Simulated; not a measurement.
# RbBH4: one candidate structure, part 4 of 4

Where does RbBH4 go from the start given, TbVO4 type (Fddd, No. 70)?

DFT PBE, scalar-relativistic, plane waves, PAW. The steps go on from the part before.

### Step 5. Variant: dr2_threshold 1.0e-09

input.yaml reads:

```yaml
crystal:
  lattice:
    - [0.0, 3.4260829658, 7.2303388718]
    - [3.4259466101, 0.0, 7.2303388718]
    - [3.4259466101, 3.4260829658, 0.0]
  atoms:
    - { symbol: Rb, position: [0.0, 0.0, 0.0] }
    - { symbol: Rb, position: [0.25, 0.25, 0.25] }
    - { symbol: B, position: [0.5, 0.5, 0.5] }
    - { symbol: B, position: [0.75, 0.75, 0.75] }
    - { symbol: H, position: [0.3432778281, 0.7563085084, 0.4502184644] }
    - { symbol: H, position: [0.4501951991, 0.4502184644, 0.7563085084] }
    - { symbol: H, position: [0.7563085084, 0.3432778281, 0.4501951991] }
    - { symbol: H, position: [0.4502184644, 0.4501951991, 0.3432778281] }
    - { symbol: H, position: [0.9067221719, 0.4936914916, 0.7997815356] }
    - { symbol: H, position: [0.7998048009, 0.7997815356, 0.4936914916] }
    - { symbol: H, position: [0.4936914916, 0.9067221719, 0.7998048009] }
    - { symbol: H, position: [0.7997815356, 0.7998048009, 0.9067221719] }
basis:
  ecutwfc: 420
kpoints:
  mp_grid: { grid: [6, 6, 6] }
hamiltonian:
  xc: pbe
scf:
  occupations: { method: gaussian, width: 0.02 }
  convergence: { dr2_threshold: 1.0e-09 }
output:
  forces: true
  eigenvalues: true
  stress: true
```

On the command line:

```sh
dft run input.yaml --threads 1 --pin off --max-ram 2560MiB --backend cpu --events-out ev --progress --plain --runs-dir out
```

Output:

```text
Warning: RAYON_NUM_THREADS=1 ignored (pool sized by the plan → 1); use --threads N
Engine: dft, aarch64-unknown-linux-gnu
Pseudopotentials: kind: paw
Pseudopotential: Rb, paw, valence charge 9, recommended cutoff 420 eV (normal), Rb.paw
Pseudopotential: B, paw, valence charge 3, recommended cutoff 420 eV (normal), B.paw
Pseudopotential: H, paw, valence charge 1, recommended cutoff 420 eV (normal), H.paw
Functional definition: PBE
  parameter kappa = 0.804
  parameter beta = 0.06672455060314922
  exchange = pbe_x(kappa = kappa, mu = beta*pi^2/3)
  correlation = pbe_c(beta = beta)
Crystal: 12 atoms, lattice volume = 169.733 Å³
Basis set: ecut = 420 eV, 3325 PW (Γ), exchange–correlation on 108×108×72 points (8 copies of the dense FFT grid, shifted against one another)
Bands: 28, of which v1, the nominal top of the filled ones, is band 16 counted from 1 (15 counted from 0)
Symmetry: 8 space group operations
Space group: Fddd (ITA 70), of the structure as read, at distance tolerance 5.5e-5 Å
k-points: 46 of 216
Non-local potential: Rb, projectors of the file, l = 0: 3, l = 1: 2, l = 2: 2
Non-local potential: B, projectors of the file, l = 0: 2, l = 1: 2, l = 2: 1
Non-local potential: H, projectors of the file, l = 0: 2, l = 1: 1
PAW form: soft (Blöchl's): semilocal exchange-correlation on the pseudo side does not see the compensation charge
PAW one-centre angular grid: Rb, 110 points (default); XC on 64 Gauss nodes
PAW one-centre angular grid: B, 110 points (default); XC on 64 Gauss nodes
PAW one-centre angular grid: H, 110 points (default); XC on 64 Gauss nodes
Initial density: superposition of atomic densities (neutral atoms: chi_scale 0, normalization atom), corrected by the library's trained network
Initial wavefunctions: pseudopotential atomic-orbital guess
Functional: x = pbe(κ = 0.804, μ = 0.2195149727645171), c = pbe(β = 0.06672455060314922)
SCF iter   1: F=—  HF=-6977.915783 eV  |F-HF|=—  |Δ(HF+E_count)|=         —  Δρ=8.56e-4  dr2=1.64e-3  ethr=1.77e-3  ⟨swp⟩=7.5  Hψ=7600  notcnv=0  defer=28
preconditioner: auto → Resta (q_TF=auto, 2.066 Å⁻¹)  ε∞=2.3  [insulator: Δε(μ)=5.333 eV  Ē_g=13.186 eV  σ=0.020 eV  W_gap=1.00  n_scr=32 (ndim 8)  ℏωp=15.1 eV  f_vac=0.033  D(μ)=0.00/eV (n_scr^D=0)  ε∞_Penn≈2.3]
SCF iter   2: F=—  HF=-6977.916975 eV  |F-HF|=—  |Δ(HF+E_count)|=   1.19e-3  Δρ=4.86e-4  dr2=5.07e-4  ethr=5.13e-6  ⟨swp⟩=2.3  Hψ=2662  notcnv=0  defer=275
SCF iter   3: F=—  HF=-6977.917696 eV  |F-HF|=—  |Δ(HF+E_count)|=   7.21e-4  Δρ=1.70e-4  dr2=8.15e-5  ethr=1.59e-6  ⟨swp⟩=2.0  Hψ=1916  notcnv=0  defer=99
automatic band count: iteration 3 solves 24 bands in place of 28: the levels show a gap, and the empty bands left out lie too high to hold charge; the band table lists the bands solved (type scf.n_extra_bands for more)
SCF iter   4: F=—  HF=-6977.917707 eV  |F-HF|=—  |Δ(HF+E_count)|=   1.16e-5  Δρ=6.19e-5  dr2=8.28e-6  ethr=2.55e-7  ⟨swp⟩=2.0  Hψ=1353  notcnv=0  defer=99
SCF iter   5: F=—  HF=-6977.917715 eV  |F-HF|=—  |Δ(HF+E_count)|=   7.79e-6  Δρ=1.06e-5  dr2=3.05e-7  ethr=2.59e-8  ⟨swp⟩=2.1  Hψ=1604  notcnv=0  defer=99
SCF iter   6: F=—  HF=-6977.917734 eV  |F-HF|=—  |Δ(HF+E_count)|=   1.83e-5  Δρ=2.39e-6  dr2=1.61e-8  ethr=9.52e-10  ⟨swp⟩=2.3  Hψ=1521  notcnv=0  defer=99
SCF iter   7: F=-6977.917734 eV  HF=-6977.917734 eV  |F-HF|=4.47e-10  |Δ(HF+E_count)|=   2.60e-8  Δρ=4.53e-7  dr2=3.22e-10  ethr=3.13e-12  ⟨swp⟩=8.3  Hψ=5781  notcnv=0
SCF 1 converged in 7 iterations: F = -6977.917734 eV  dr2 = 3.22e-10
SCF converged after 7 iterations
Free energy (F): -6977.917734 eV
Harris-Foulkes:  -6977.917734 eV  (|F-HF|=4.47e-10)
Internal energy: -6977.917734 eV  (E = F + TS)
E sigma→0 (E₀):  -6977.917734 eV
Fermi energy:    1.873146 eV
--- Per-component energies (eV) ---
  E_band       = -249.506639
  E_kinetic    = 595.244962
  E_local      = -1435.099003  (includes V_loc(G=0)·N_el)
  E_nonlocal   = 381.807931
  E_hartree    = 369.191633
  E_xc         = -399.241796
  E_vxc        = -444.964422  (∫ρ·V_xc dr)
  E_paw        = -5397.703045  (= ΣΔE_a)
  E_vpaw       = -84.868610  (= ΣTr[D̂ρ^β])
  E_aug_tail   = -0.010562  (compensation charges beyond the density's cutoff)
  E_ewald      = -1092.107853
  E_smearing   = -0.000000  (= −TS)
  E_closure    = -0.000000  (closes the sum)
  Σ components = -6977.917734   (vs F -6977.917734, Δ=0.00e0)
--- Forces (eV/Å), atoms counted from 1 ---
  atom   1  Rb     0.00000000     0.00000000     0.00000000
  atom   2  Rb    -0.00000000    -0.00000000     0.00000000
  atom   3  B      0.00000000     0.00000000     0.00000000
  atom   4  B     -0.00000000    -0.00000000     0.00000000
  atom   5  H     -0.00034635     0.00003677    -0.00001765
  atom   6  H     -0.00034635    -0.00003677     0.00001765
  atom   7  H      0.00034635    -0.00003677    -0.00001765
  atom   8  H      0.00034635     0.00003677     0.00001765
  atom   9  H      0.00034635    -0.00003677     0.00001765
  atom  10  H      0.00034635     0.00003677    -0.00001765
  atom  11  H     -0.00034635     0.00003677     0.00001765
  atom  12  H     -0.00034635    -0.00003677    -0.00001765
  max |Σ_I F_I| component: 1.08e-19 eV/Å
--- Stress (GPa, compression-positive) ---
       -0.006325       0.000000      -0.000000
        0.000000      -0.006151      -0.000000
       -0.000000      -0.000000       0.011394
  P = ⅓ Tr σ = -0.0004 GPa (-0.004 kbar)
--- Band table (eV; the first three rows and the last of 46) ---
  k-point 0: bands = ["-24.9707", "-24.9505", "-9.3147", "-9.0246", "-9.0246", "-9.0200", "-9.0081", "-9.0081", "-6.5758", "-6.1708", "-1.7489", "-1.1284", "-1.0560", "-1.0557", "-0.8683", "-0.8680", "4.5391", "5.3454", "6.2621", "6.9051", "7.5750", "7.5755", "8.1344", "8.1347"]
  k-point 1: bands = ["-24.9689", "-24.9508", "-9.3023", "-9.0951", "-9.0591", "-9.0240", "-9.0188", "-8.9961", "-6.4399", "-6.0977", "-1.7139", "-1.3177", "-1.2354", "-1.0896", "-0.9331", "-0.9111", "4.8529", "5.7092", "6.5243", "6.9832", "7.2446", "7.5184", "7.7309", "8.2563"]
  k-point 2: bands = ["-24.9650", "-24.9518", "-9.2879", "-9.2184", "-9.1246", "-9.0406", "-9.0183", "-8.9764", "-6.1598", "-5.9588", "-1.7654", "-1.6421", "-1.4760", "-1.1536", "-1.0610", "-1.0135", "5.5152", "6.4589", "6.6309", "7.0923", "7.3134", "7.6215", "7.9917", "8.0889"]
  k-point 45: bands = ["-24.9606", "-24.9606", "-9.1791", "-9.1791", "-9.0564", "-9.0564", "-8.9758", "-8.9758", "-6.3532", "-6.3532", "-1.5017", "-1.5017", "-1.0919", "-1.0919", "-0.8204", "-0.8204", "5.5431", "5.5431", "5.9782", "5.9782", "6.6045", "6.6045", "8.0941", "8.0941"]
```

Run time: 14 s. Hardware: 1 thread of Arm Neoverse V1, shared host; peak memory 0.49 GiB.

```tsv
run	ending	energy change	pressure (GPa)	gap (eV)	force (eV/Å)	cycles	time
step 4	converged	0	0.0	5.33	0.00	-	5 min
variant	converged	0.0 meV/atom	0.0	5.33	0.00	7	14 s
```

With the changed convergence setting the energy agrees within 0.5 meV/atom.

### Step 6. Second relaxation

input.yaml reads:

```yaml
crystal:
  lattice:
    - [0.0, 3.4260829658, 7.2303388718]
    - [3.4259466101, 0.0, 7.2303388718]
    - [3.4259466101, 3.4260829658, 0.0]
  atoms:
    - { symbol: Rb, position: [0.0, 0.0, 0.0] }
    - { symbol: Rb, position: [0.25, 0.25, 0.25] }
    - { symbol: B, position: [0.5, 0.5, 0.5] }
    - { symbol: B, position: [0.75, 0.75, 0.75] }
    - { symbol: H, position: [0.3432778281, 0.7563085084, 0.4502184644] }
    - { symbol: H, position: [0.4501951991, 0.4502184644, 0.7563085084] }
    - { symbol: H, position: [0.7563085084, 0.3432778281, 0.4501951991] }
    - { symbol: H, position: [0.4502184644, 0.4501951991, 0.3432778281] }
    - { symbol: H, position: [0.9067221719, 0.4936914916, 0.7997815356] }
    - { symbol: H, position: [0.7998048009, 0.7997815356, 0.4936914916] }
    - { symbol: H, position: [0.4936914916, 0.9067221719, 0.7998048009] }
    - { symbol: H, position: [0.7997815356, 0.7998048009, 0.9067221719] }
basis:
  ecutwfc: 420
kpoints:
  mp_grid: { grid: [6, 6, 6] }
hamiltonian:
  xc: pbe
scf:
  occupations: { method: gaussian, width: 0.02 }
output:
  forces: true
  stress: true
  eigenvalues: true
relax:
  adjacent_minimum: "off"
  f_tol: 0.01
  max_steps: 80
  cell: { stress_tol: 0.05 }
```

On the command line:

```sh
dft run input.yaml --threads 1 --pin off --max-ram 2560MiB --backend cpu --events-out ev --progress --plain --runs-dir out
```

Output (excerpt; [...] marks lines left out):

```text
Warning: RAYON_NUM_THREADS=1 ignored (pool sized by the plan → 1); use --threads N
[...]
[... 5 set-up lines as earlier in the session ...]
[...]
Crystal: 12 atoms, lattice volume = 169.733 Å³
[...]
    - { symbol: H, position: [0.7563085084, 0.34327782809999985, 0.45019519910000005] }
    - { symbol: H, position: [0.4502184644, 0.45019519909999994, 0.34327782809999996] }
    - { symbol: H, position: [0.9067221718999999, 0.4936914915999998, 0.7997815356] }
    - { symbol: H, position: [0.7998048009000001, 0.7997815355999998, 0.49369149160000014] }
    - { symbol: H, position: [0.49369149160000003, 0.9067221718999997, 0.7998048009000003] }
    - { symbol: H, position: [0.7997815356, 0.7998048008999998, 0.9067221719] }
```

Wall time 31 s (1 thread of Arm Neoverse V1, shared host); peak memory 0.51 GiB.

The steps of the relaxation:

| step | energy from step 1 (eV/cell) | largest force component (eV/Å) | pressure (GPa) | volume (Å³) |
| --- | --- | --- | --- | --- |
| 1 | 0.0000 | 0.0003 | 0.00 | 169.73 |
| 2 | 0.0000 | 0.0003 | 0.00 | 169.73 |

Step 1 is the start. Step 2 repeats the geometry before it on a plane-wave basis chosen anew for that cell, so its energy need not be comparable with the rows above.

Lengths and angles in the start's conventional setting:

|  | before | after | change |
| --- | --- | --- | --- |
| a (Å) | 4.845 | 4.845 | 0.0 % |
| b (Å) | 4.845 | 4.845 | 0.0 % |
| c (Å) | 14.461 | 14.461 | 0.0 % |
| volume (Å³/atom) | 14.14 | 14.14 | 0.0 % |
| shortest distance (Å) | 1.233 | 1.233 | 0.0 % |
| space group (0.01 Å) | I4_1/amd | I4_1/amd | same |

### Step 7. Results

What follows sums up all 4 parts. Changes of volume or cell count from the first structure of part 1.

Formation energies count from the elements, computed with the same settings in runs not shown here.

```
                          quantity                                                                       value
               cell (conventional)  a = 4.845 Å, b = 4.845 Å, c = 14.461 Å, α = 90.00°, β = 90.00°, γ = 90.00°
                       space group                                                          I4_1/amd (No. 141)
                            volume                                                               14.14 Å³/atom
                   gap on the mesh                                                                     5.33 eV
formation energy from the elements                                                              -0.368 eV/atom
```

**Reading.** The structure ended in another space group than at the start: Fddd to I4_1/amd. With -0.37 eV/atom it lies under the elements, which doesn't yet make it stable against other compounds of them.

The gaps are Kohn-Sham values of a semilocal functional, not quasiparticle or optical gaps. Such gaps usually fall short of the measured ones.
